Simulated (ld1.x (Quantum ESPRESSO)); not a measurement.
# Antimony: generating and testing an RRKJ potential

Task: generate the file, and judge it by its errors in other configurations, its logarithmic derivatives, its ghosts and its cutoff.

Program: ld1.x (Quantum ESPRESSO) 7.5. Reference atom: PBEsol, scalar-relativistic, spherical and spin-unpolarised. All values are calculated.

## (1) Settings

The settings as typed:

```
element                 : antimony (Sb, Z = 51)
type                    : norm-conserving RRKJ (Kleinman–Bylander form)
frozen core             : [Kr]
valence charge          : 15
reference configuration : 4d10 5s2 5p3
partial waves           : 5s (bound): rc 1.90 bohr; 4d (bound): rc 1.50 bohr; 5p (bound): rc 1.75 bohr
local potential         : the p channel
core correction         : a·sin(br)/r model core inside 1.20 bohr
```

The outer shells as boxes (Hund's rule for the drawing; the calculation is spin-unpolarised):

```
[Kr] core
4d [↑↓][↑↓][↑↓][↑↓][↑↓]
5s [↑↓]
5p [↑ ][↑ ][↑ ]
```

An earlier all-electron run gives the scale for the radii.

All-electron outer shells of the reference configuration (PBEsol, scalar-relativistic, ld1.x):

```csv
shell,level (eV),outermost node (bohr),outermost maximum (bohr)
4s,-148.62,0.39,0.73
4p,-101.63,0.39,0.76
4d,-33.45,0.38,0.84
5s,-12.88,0.95,1.90
5p,-4.84,1.04,2.35
```

## (2) Generation

Sb.in

```
 &input
   title='Sb', zed=51., rel=1, dft='PBESOL', iswitch=3,
   config='[Kr] 4d10 5s2 5p3',
   nld=3, rlderiv=2.05, eminld=-4.0, emaxld=5.0, deld=0.02
 /
 &inputp
   pseudotype=2, tm=.false., rho0=0.001, lloc=1,
   nlcc=.true., rcore=1.20,
   file_pseudopw='Sb.UPF', file_wfcaegen='ae.wfc', file_wfcncgen='nc.wfc', file_beta='beta', file_chi='chi'
 /
3
5S  1  0   2.00   0.00  1.90  1.90  0.0
4D  3  2  10.00   0.00  1.50  1.50  0.0
5P  2  1   3.00   0.00  1.75  1.75  0.0
 &test
   configts(1)='4d10 5s2 5p3'
 /
```

Run with:

```
$ ld1.x < Sb.in > Sb.out
```

What the program wrote to Sb.out (without the banner and most projector matrices):

```text
     Program LD1 v.7.5
     --------------------------- All-electron run ----------------------------

     Sb
     scalar relativistic calculation

     atomic number is 51.00
     dft =PBESOL   lsd =0 sic =0 latt =0  beta=0.20 tr2=1.0E-14
     Exchange-correlation= PBESOL
                           (   1   4  10   8   0   0   0)
     mesh =1243 r(mesh) =  98.80758 a.u. xmin = -7.00 dx = 0.01250
     1 Ry =  13.60569312 eV, c = 137.03599908

     n l     nl                  e(Ry)          e(Ha)          e(eV)
     1 0     1S 1( 2.00)     -2226.2852     -1113.1426    -30290.1528
     2 0     2S 1( 2.00)      -338.7937      -169.3969     -4609.5235
     2 1     2P 1( 6.00)      -304.2004      -152.1002     -4138.8569
     3 0     3S 1( 2.00)       -66.4028       -33.2014      -903.4562
     3 1     3P 1( 6.00)       -55.1282       -27.5641      -750.0568
     4 0     4S 1( 2.00)       -10.9233        -5.4616      -148.6187
     4 1     4P 1( 6.00)        -7.4696        -3.7348      -101.6291
     3 2     3D 1(10.00)       -37.9122       -18.9561      -515.8217
     4 2     4D 1(10.00)        -2.4585        -1.2293       -33.4500
     5 0     5S 1( 2.00)        -0.9464        -0.4732       -12.8759
     5 1     5P 1( 3.00)        -0.3560        -0.1780        -4.8441

     final scf error:  4.5E-16 reached in  26 iterations

     Etot =  -12957.259597 Ry,   -6478.629799 Ha, -176292.497798 eV

     Ekin =   13551.099363 Ry,    6775.549682 Ha,  184372.099418 eV
     Encl =  -31344.154920 Ry,  -15672.077460 Ha, -426458.953045 eV
     Eh   =    5170.305457 Ry,    2585.152728 Ha,   70345.589396 eV
     Exc  =    -334.509497 Ry,    -167.254749 Ha,   -4551.233567 eV

     normalization and overlap integrals

     s(1S/1S) =  1.000000  <r> =   0.0284  <r2> =    0.0011  r(max) =   0.0184
     s(2S/2S) =  1.000000  <r> =   0.1227  <r2> =    0.0177  r(max) =   0.1034
     s(2P/2P) =  1.000000  <r> =   0.1071  <r2> =    0.0140  r(max) =   0.0826
     s(3S/3S) =  1.000000  <r> =   0.3308  <r2> =    0.1251  r(max) =   0.2991
     s(3P/3P) =  1.000000  <r> =   0.3289  <r2> =    0.1255  r(max) =   0.2918
     s(4S/4S) =  1.000000  <r> =   0.7908  <r2> =    0.7074  r(max) =   0.7266
     s(4P/4P) =  1.000000  <r> =   0.8525  <r2> =    0.8298  r(max) =   0.7639
     s(3D/3D) =  1.000000  <r> =   0.3055  <r2> =    0.1107  r(max) =   0.2449
     s(4D/4D) =  1.000000  <r> =   1.0310  <r2> =    1.2571  r(max) =   0.8442
     s(5S/5S) =  1.000000  <r> =   2.2237  <r2> =    5.6328  r(max) =   1.9025
     s(5P/5P) =  1.000000  <r> =   2.9067  <r2> =    9.8387  r(max) =   2.3530

     ------------------------ End of All-electron run ------------------------

     --------------------- Generating NC pseudopotential ---------------------

      Generating local pot.: lloc=1, matching radius rcloc =   1.7500

      Computing core charge for nlcc:

       r > 1.21 : true rho core
       r < 1.21 : rho core = a sin(br)/r    a=   7.33  b=   2.22

      Integrated core pseudo-charge :   5.09

      Wfc   5S  rcut= 1.903  Estimated cut-off energy=       12.30 Ry
      Using 4 Bessel functions for this wfc, rho(0) = 0.001
      This function has    0 nodes for 0 < r <    1.903

      Wfc   4D  rcut= 1.482  Estimated cut-off energy=      108.15 Ry
      This function has    0 nodes for 0 < r <    1.482

     ------------------- End of pseudopotential generation -------------------

     [... the all-electron block is printed once more ...]


     Computing logarithmic derivative in   2.03795
     Computing logarithmic derivative in   2.03795
     Computing the partial wave expansion
     R is outside the sphere for l=    0 j= 0.00
       no projector for channel:   1
     R is outside the sphere for l=    2 j= 0.00

     ---------------------- Testing the pseudopotential ----------------------

     Sb
     scalar relativistic calculation

     atomic number is 51.00   valence charge is 15.00
     dft =PBESOL   lsd =0 sic =0 latt =0  beta=0.20 tr2=1.0E-14
     mesh =1243 r(mesh) =  98.80758 xmin = -7.00 dx = 0.01250

     n l     nl             e AE (Ry)        e PS (Ry)    De AE-PS (Ry)
     3 2     4D   1(10.00)       -2.45853       -2.45853        0.00000
     1 0     5S   1( 2.00)       -0.94636       -0.94637        0.00000
     2 1     5P   1( 3.00)       -0.35604       -0.35603       -0.00001

     eps = 2.0E-15  iter = 12

     Etot =  -12957.259597 Ry,   -6478.629799 Ha, -176292.497798 eV
     Etotps =  -168.337015 Ry,     -84.168507 Ha,   -2290.341763 eV

     Ekin =     111.011516 Ry,      55.505758 Ha,    1510.388618 eV
     Encl =    -280.442621 Ry,    -140.221311 Ha,   -3815.616241 eV
     Ehrt =     137.720260 Ry,      68.860130 Ha,    1873.779601 eV
     Ecxc =     -28.945499 Ry,     -14.472750 Ha,    -393.823577 eV
     (Ecc =      -6.754952 Ry,      -3.377476 Ha,     -91.905809 eV)
     Epseu=    -107.680671 Ry,     -53.840335 Ha,   -1465.070163 eV

     ---------------------- End of pseudopotential test ----------------------
```

Run time: 1.6 s. Hardware: 1 thread of Neoverse-V1, shared host. This counts the later configuration tests of the new file too.

All-electron and pseudo partial waves u(r) = r·R(r), from the program's wave files:

| r (bohr) | 5p AE | 5p PS |
| --- | --- | --- |
| 0.095 | -0.0793 | 0.0044 |
| 0.190 | 0.1476 | 0.0173 |
| 0.285 | 0.1553 | 0.0370 |
| 0.380 | 0.0054 | 0.0615 |
| 0.475 | -0.1554 | 0.0880 |
| 0.570 | -0.2571 | 0.1143 |
| 0.665 | -0.2868 | 0.1387 |
| 0.760 | -0.2573 | 0.1609 |
| 0.855 | -0.1881 | 0.1816 |
| 0.950 | -0.0966 | 0.2023 |
| 1.045 | 0.0037 | 0.2254 |
| 1.140 | 0.1041 | 0.2532 |
| 1.235 | 0.1989 | 0.2877 |
| 1.330 | 0.2852 | 0.3298 |
| 1.425 | 0.3614 | 0.3789 |
| 1.520 | 0.4272 | 0.4317 |
| 1.615 | 0.4826 | 0.4832 |
| 1.710 | 0.5284 | 0.5284 |
| 1.805 | 0.5654 | 0.5654 |
| 1.900 | 0.5942 | 0.5942 |
| 1.995 | 0.6158 | 0.6158 |
| 2.090 | 0.6311 | 0.6311 |
| 2.185 | 0.6407 | 0.6407 |
| 2.280 | 0.6454 | 0.6454 |
| 2.375 | 0.6459 | 0.6459 |
| 2.470 | 0.6427 | 0.6427 |

## (3) Configuration tests

Sb.test.in

```
 &input
   title='Sb', zed=51., rel=1, dft='PBESOL', iswitch=2,
   config='[Kr] 4d10 5s2 5p3'
 /
 &test
   file_pseudo='Sb.UPF', nconf=8,
   configts(1)='4d10 5s2 5p3',
   configts(2)='4d10 5s2 5p2',
   configts(3)='4d10 5s2 5p1',
   configts(4)='4d10 5s2 5p0',
   configts(5)='4d10 5s0 5p5',
   configts(6)='4d10 5s1 5p0',
   configts(7)='4d10 5s1 5p4',
   configts(8)='4d10 5s2 5p3.3'
 /
```

Run with:

```
$ ld1.x < Sb.test.in > Sb.test.out
```

Sb.test.out, the pseudopotential blocks:

```text
     ---------------------- Testing the pseudopotential ----------------------

     Sb
     scalar relativistic calculation

     atomic number is 51.00   valence charge is 15.00
     dft =PBESOL   lsd =0 sic =0 latt =0  beta=0.20 tr2=1.0E-14
     mesh =1243 r(mesh) =  98.80758 xmin = -7.00 dx = 0.01250

     n l     nl             e AE (Ry)        e PS (Ry)    De AE-PS (Ry)
     3 2     4D   1(10.00)       -2.45853       -2.45853        0.00000
     1 0     5S   1( 2.00)       -0.94636       -0.94637        0.00000
     2 1     5P   1( 3.00)       -0.35604       -0.35603       -0.00001

     eps = 3.1E-15  iter = 28

     Etot =  -12957.259598 Ry,   -6478.629799 Ha, -176292.497799 eV
     Etotps =  -168.337015 Ry,     -84.168507 Ha,   -2290.341766 eV

     Ekin =     111.011515 Ry,      55.505757 Ha,    1510.388605 eV
     Encl =    -280.442622 Ry,    -140.221311 Ha,   -3815.616252 eV
     Ehrt =     137.720261 Ry,      68.860131 Ha,    1873.779611 eV
     Ecxc =     -28.945499 Ry,     -14.472750 Ha,    -393.823578 eV
     (Ecc =      -6.754952 Ry,      -3.377476 Ha,     -91.905809 eV)
     Epseu=    -107.680670 Ry,     -53.840335 Ha,   -1465.070153 eV

     ---------------------- End of pseudopotential test ----------------------

     ---------------------- Testing the pseudopotential ----------------------

     Sb
     [...]
     n l     nl             e AE (Ry)        e PS (Ry)    De AE-PS (Ry)
     3 2     4D   1(10.00)       -3.08460       -3.08219       -0.00241
     1 0     5S   1( 2.00)       -1.52208       -1.52162       -0.00046
     2 1     5P   1( 2.00)       -0.88420       -0.88393       -0.00027

     eps = 3.9E-15  iter = 19

     Etot =  -12956.646314 Ry,   -6478.323157 Ha, -176284.153656 eV
     Etotps =  -167.723728 Ry,     -83.861864 Ha,   -2281.997577 eV
     dEtot_ae =       0.613283 Ry
     dEtot_ps =       0.613287 Ry,   Delta E=      -0.000003 Ry

     [...]
     ---------------------- End of pseudopotential test ----------------------

     ---------------------- Testing the pseudopotential ----------------------

     Sb
     [...]
     n l     nl             e AE (Ry)        e PS (Ry)    De AE-PS (Ry)
     3 2     4D   1(10.00)       -3.80979       -3.80563       -0.00416
     1 0     5S   1( 2.00)       -2.16863       -2.16812       -0.00051
     2 1     5P   1( 1.00)       -1.47929       -1.47934        0.00005

     eps = 4.2E-16  iter = 14

     Etot =  -12955.469481 Ry,   -6477.734741 Ha, -176268.142026 eV
     Etotps =  -166.546824 Ry,     -83.273412 Ha,   -2265.984975 eV
     dEtot_ae =       1.790116 Ry
     dEtot_ps =       1.790191 Ry,   Delta E=      -0.000075 Ry

     [...]
     ---------------------- End of pseudopotential test ----------------------

     ---------------------- Testing the pseudopotential ----------------------

     Sb
     [...]
     n l     nl             e AE (Ry)        e PS (Ry)    De AE-PS (Ry)
     3 2     4D   1(10.00)       -4.61309       -4.61124       -0.00184
     1 0     5S   1( 2.00)       -2.86490       -2.86629        0.00140
     2 1     5P   1( 0.00)       -2.12153       -2.12447        0.00294

     eps = 1.2E-15  iter = 12

     Etot =  -12953.672829 Ry,   -6476.836415 Ha, -176243.697332 eV
     Etotps =  -164.748564 Ry,     -82.374282 Ha,   -2241.518410 eV
     dEtot_ae =       3.586768 Ry
     dEtot_ps =       3.588451 Ry,   Delta E=      -0.001682 Ry

     [...]
     ---------------------- End of pseudopotential test ----------------------

     ---------------------- Testing the pseudopotential ----------------------

     Sb
     [...]
     n l     nl             e AE (Ry)        e PS (Ry)    De AE-PS (Ry)
     3 2     4D   1(10.00)       -2.65868       -2.64959       -0.00909  !
     1 0     5S   1( 0.00)       -1.05926       -1.05823       -0.00103
     2 1     5P   1( 5.00)       -0.43801       -0.43743       -0.00058

     eps = 6.1E-15  iter = 28

     Etot =  -12956.047337 Ry,   -6478.023669 Ha, -176276.004155 eV
     Etotps =  -167.124961 Ry,     -83.562480 Ha,   -2273.850927 eV
     dEtot_ae =       1.212260 Ry
     dEtot_ps =       1.212054 Ry,   Delta E=       0.000206 Ry

     [...]
     ---------------------- End of pseudopotential test ----------------------

     ---------------------- Testing the pseudopotential ----------------------

     Sb
     [...]
     n l     nl             e AE (Ry)        e PS (Ry)    De AE-PS (Ry)
     3 2     4D   1(10.00)       -5.57617       -5.57034       -0.00583  !
     1 0     5S   1( 1.00)       -3.65792       -3.66081        0.00288
     2 1     5P   1( 0.00)       -2.85384       -2.86241        0.00858  !

     eps = 4.3E-15  iter =  9

     Etot =  -12950.414452 Ry,   -6475.207226 Ha, -176199.364848 eV
     Etotps =  -161.487451 Ry,     -80.743726 Ha,   -2197.148702 eV
     dEtot_ae =       6.845146 Ry
     dEtot_ps =       6.849564 Ry,   Delta E=      -0.004418 Ry

     [...]
     ---------------------- End of pseudopotential test ----------------------

     ---------------------- Testing the pseudopotential ----------------------

     Sb
     [...]
     n l     nl             e AE (Ry)        e PS (Ry)    De AE-PS (Ry)
     3 2     4D   1(10.00)       -2.56129       -2.55751       -0.00378
     1 0     5S   1( 1.00)       -1.00500       -1.00467       -0.00033
     2 1     5P   1( 4.00)       -0.39863       -0.39840       -0.00022

     eps = 4.2E-15  iter = 31

     Etot =  -12956.661195 Ry,   -6478.330597 Ha, -176284.356111 eV
     Etotps =  -167.738594 Ry,     -83.869297 Ha,   -2282.199838 eV
     dEtot_ae =       0.598403 Ry
     dEtot_ps =       0.598421 Ry,   Delta E=      -0.000018 Ry

     [...]
     ---------------------- End of pseudopotential test ----------------------

     ---------------------- Testing the pseudopotential ----------------------

     Sb
     [...]
     n l     nl             e AE (Ry)        e PS (Ry)    De AE-PS (Ry)
     3 2     4D   1(10.00)       -2.29565       -2.29621        0.00055
     1 0     5S   1( 2.00)       -0.79277       -0.79288        0.00011
     2 1     5P   1( 3.30)       -0.21537       -0.21543        0.00006

     eps = 1.4E-15  iter = 28

     Etot =  -12957.345042 Ry,   -6478.672521 Ha, -176293.660329 eV
     Etotps =  -168.422488 Ry,     -84.211244 Ha,   -2291.504681 eV
     dEtot_ae =      -0.085444 Ry
     dEtot_ps =      -0.085473 Ry,   Delta E=       0.000028 Ry

     [...]
     ---------------------- End of pseudopotential test ----------------------
```

The tests as a table, with energies relative to 4d10 5s2 5p3.

| valence configuration | charge | ΔE all-electron (eV) | error AE − PS (meV) |
| --- | --- | --- | --- |
| 4d10 5s2 5p2 | +1 | 8.344 | 0.0 |
| 4d10 5s2 5p1 | +2 | 24.356 | -1.0 |
| 4d10 5s2 5p0 | +3 | 48.800 | -23 |
| 4d10 5s0 5p5 | 0 | 16.494 | +2.8 |
| 4d10 5s1 5p0 | +4 | 93.133 | -60 |
| 4d10 5s1 5p4 | 0 | 8.142 | -0.2 |
| 4d10 5s2 5p3.3 | -0.3 | -1.163 | +0.4 |

## (4) Scattering by logarithmic derivatives

Taken from the files of the generation run. The phase is arctan(r·u′/u) with u = r·R, unwrapped, with energies in Ry. A pole is an energy at which the radial function vanishes at the test radius. The pseudo phase is shifted by a multiple of π to meet the all-electron one at the reference energy. Levels narrower than the energy grid can be missing from the poles. The last column is the largest difference on the grid between −1 and +1 Ry.

```tsv
channel	radius (bohr)	reference (Ry)	poles AE	poles PS	window around the reference with phases within 0.05 rad (Ry)	largest difference near zero (rad)
s	2.04	-0.95	2.82	2.91	the whole range	0.003
p	2.04	-0.36	4.70	3.16	below 1.0	0.045
d	2.04	-2.46	-2.18	-2.17	-2.7 to -0.2	0.114
```

Phases (rad) along the scan:

| E (Ry) | d AE | d PS | p AE | p PS |
| --- | --- | --- | --- | --- |
| -4.00 | 1.270 | 1.280 | 1.293 | 1.280 |
| -3.52 | 1.209 | 1.224 | 1.268 | 1.256 |
| -3.04 | 1.029 | 1.055 | 1.236 | 1.226 |
| -2.56 | -0.884 | -0.877 | 1.196 | 1.186 |
| -2.08 | -1.617 | -1.609 | 1.141 | 1.131 |
| -1.60 | -1.732 | -1.716 | 1.060 | 1.052 |
| -1.12 | -1.793 | -1.768 | 0.935 | 0.930 |
| -0.64 | -1.841 | -1.806 | 0.719 | 0.717 |
| -0.16 | -1.892 | -1.841 | 0.321 | 0.320 |
| 0.32 | -1.953 | -1.878 | -0.284 | -0.306 |
| 0.80 | -2.034 | -1.920 | -0.800 | -0.845 |
| 1.28 | -2.154 | -1.971 | -1.092 | -1.147 |
| 1.76 | -2.353 | -2.038 | -1.254 | -1.317 |
| 2.24 | -2.709 | -2.129 | -1.355 | -1.427 |
| 2.72 | -3.278 | -2.261 | -1.422 | -1.508 |
| 3.20 | -3.823 | -2.465 | -1.472 | -1.577 |
| 3.68 | -4.151 | -2.781 | -1.510 | -1.646 |
| 4.16 | -4.334 | -3.216 | -1.541 | -1.731 |
| 4.64 | -4.445 | -3.650 | -1.567 | -1.865 |

## (5) Cutoff and ghost test in a Bessel basis

This step uses the generator's waves and projectors in a separate script. Basis: spherical Bessel functions vanishing at 20 bohr, q² up to the cutoff; potential fixed at the reference.

All-electron valence levels (Ry): 5s -0.9464, 4d -2.4585, 5p -0.3560. The lowest levels of each channel (Ry) by cutoff; the last column sums, over occupied levels, occupation times the distance from the level at 400 Ry. A positive value at high cutoff is not a bound level.

| cutoff (Ry) | s #1 | s #2 | d #1 | p #1 | f #1 | Σ f·Δε (mRy) |
| --- | --- | --- | --- | --- | --- | --- |
| 8 | -1.5685 | -0.7959 | 0.0396 | -0.3333 | 0.1100 | 25350.4 |
| 15 | -4.3741 | -0.9380 | 0.0133 | -0.3375 | 0.1100 | 24790.8 |
| 21 | -5.3820 | -0.9390 | -0.3301 | -0.3419 | 0.1100 | 21342.6 |
| 35 | -5.4858 | -0.9447 | -1.8012 | -0.3550 | 0.1100 | 6579.9 |
| 50 | -5.6098 | -0.9464 | -2.3827 | -0.3554 | 0.1100 | 760.1 |
| 70 | -5.6169 | -0.9464 | -2.4568 | -0.3559 | 0.1100 | 18.4 |
| 80 | -5.6203 | -0.9464 | -2.4583 | -0.3559 | 0.1100 | 2.6 |
| 90 | -5.6212 | -0.9464 | -2.4585 | -0.3559 | 0.1100 | 1.3 |
| 100 | -5.6216 | -0.9464 | -2.4585 | -0.3560 | 0.1100 | 0.8 |
| 120 | -5.6242 | -0.9464 | -2.4586 | -0.3560 | 0.1100 | 0.2 |
| 400 | -5.6252 | -0.9464 | -2.4586 | -0.3560 | 0.1100 | 0.0 |

The sum stays within 10 mRy from 80 Ry and within 1 mRy from 100 Ry. The sum leaves out empty levels, which can need more. Ghost test: ghost state, bound below the all-electron valence or empty levels of the same l: s at -76.5 eV.

## (6) Outcome

| quantity | value |
| --- | --- |
| cutoffs for 10 and 1 mRy, occupied levels | 80 Ry and 100 Ry |
| bound ghosts | s at -76.53 eV |
| largest test error (AE − PS) | -60 meV, for 4d10 5s1 5p0 |
| largest phase difference near zero energy, channels read | 0.114 rad |

**Reading.** A bound ghost (s) makes it unfit for use: electrons can fall into a state that the atom doesn't have. The worst unpolarised test, 4d10 5s1 5p0, is off by 60 meV on 93.1 eV; by total energies transferability rates as fair. That test lies far up in energy; among those under 40 eV, nearer to bonding, the largest error is 2.8 meV. It counts as hard, with 80 Ry needed at the looser tolerance. The slowest occupied level is 4d: taken alone it needs 80 Ry to come within 1 mRy, against 40 Ry for 5s. Of the channels read, d scatters worst near zero energy, by up to 0.11 rad. All of this concerns the isolated atom, not yet a solid.
